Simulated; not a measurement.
# TbI3: the cost of one run

Program: an electronic-structure code. Level of theory: DFT PBE, scalar-relativistic, plane waves, PAW; 4f electrons in the core of a trivalent norm-conserving potential. These are calculated values, not measurements.

1 further run of the same task is left out (it didn't finish). Runs told in other sessions of the task aren't counted.

## Step 1: Starting point

It takes space group P6/mmm (No. 191, hexagonal). The conventional cell has a = 5.440 Å, b = 5.440 Å, c = 6.679 Å, α = 90.00°, β = 90.00°, γ = 120.00°. Around Tb (site symmetry 6/mmm) lie 8 I at 3.14 to 3.34 Å. I (site symmetry -6m2) is surrounded by 3 I at 3.14 Å and 3 Tb at 3.14 Å. I (site symmetry 6/mmm) has 2 Tb at 3.34 Å in its first shell of neighbours.

As a file:

```cif
data_structure
_symmetry_space_group_name_H-M 'P 1'
_symmetry_Int_Tables_number 1
_cell_length_a 5.4396
_cell_length_b 5.4396
_cell_length_c 6.6794
_cell_angle_alpha 90.000
_cell_angle_beta 90.000
_cell_angle_gamma 120.000
_cell_volume 171.16
loop_
_atom_site_label
_atom_site_type_symbol
_atom_site_fract_x
_atom_site_fract_y
_atom_site_fract_z
_atom_site_occupancy
Tb1 Tb 0.00000 0.00000 0.50000 1
I1 I 0.33333 0.66667 0.50000 1
I2 I 0.66667 0.33333 0.50000 1
I3 I 0.00000 0.00000 0.00000 1
```

A structure generator made this guess: random cell by space group and Wyckoff sites (P6/mmm, No. 191). The dimensions are guesses.

## Step 2: A first look at the guess

File input.yaml:

```yaml
crystal:
  lattice:
    - [5.43963438, 0.0, 0.0]
    - [-2.71981719, 4.71086156, 0.0]
    - [0.0, 0.0, 6.67935525]
  atoms:
    - { symbol: Tb, position: [0.0, 0.0, 0.5] }
    - { symbol: I, position: [0.33333333, 0.66666667, 0.5] }
    - { symbol: I, position: [0.66666667, 0.33333333, 0.5] }
    - { symbol: I, position: [0.0, 0.0, 0.0] }
basis:
  ecutwfc: 690
kpoints:
  mp_grid: { grid: [6, 6, 4] }
hamiltonian:
  xc: pbe
  pseudopotentials:
    kind: paw
    paw: { Tb: "pseudopotentials/pbe/nc/lanthanide_3plus/Tb.nc.paw" }
scf:
  occupations: { method: gaussian, width: 0.1 }
  lower_state_search: "off"
output:
  forces: true
  stress: true
  eigenvalues: true
```

The run is started by

```sh
dft run input.yaml --threads 1 --pin off --max-ram 2560MiB --backend cpu --events-out ev --progress --plain --runs-dir out
```

**Question.** How long does this run take on 1 thread of Arm Neoverse V1, shared host, and how much memory does it need?

About 17 s, with a peak of 0.56 GiB.
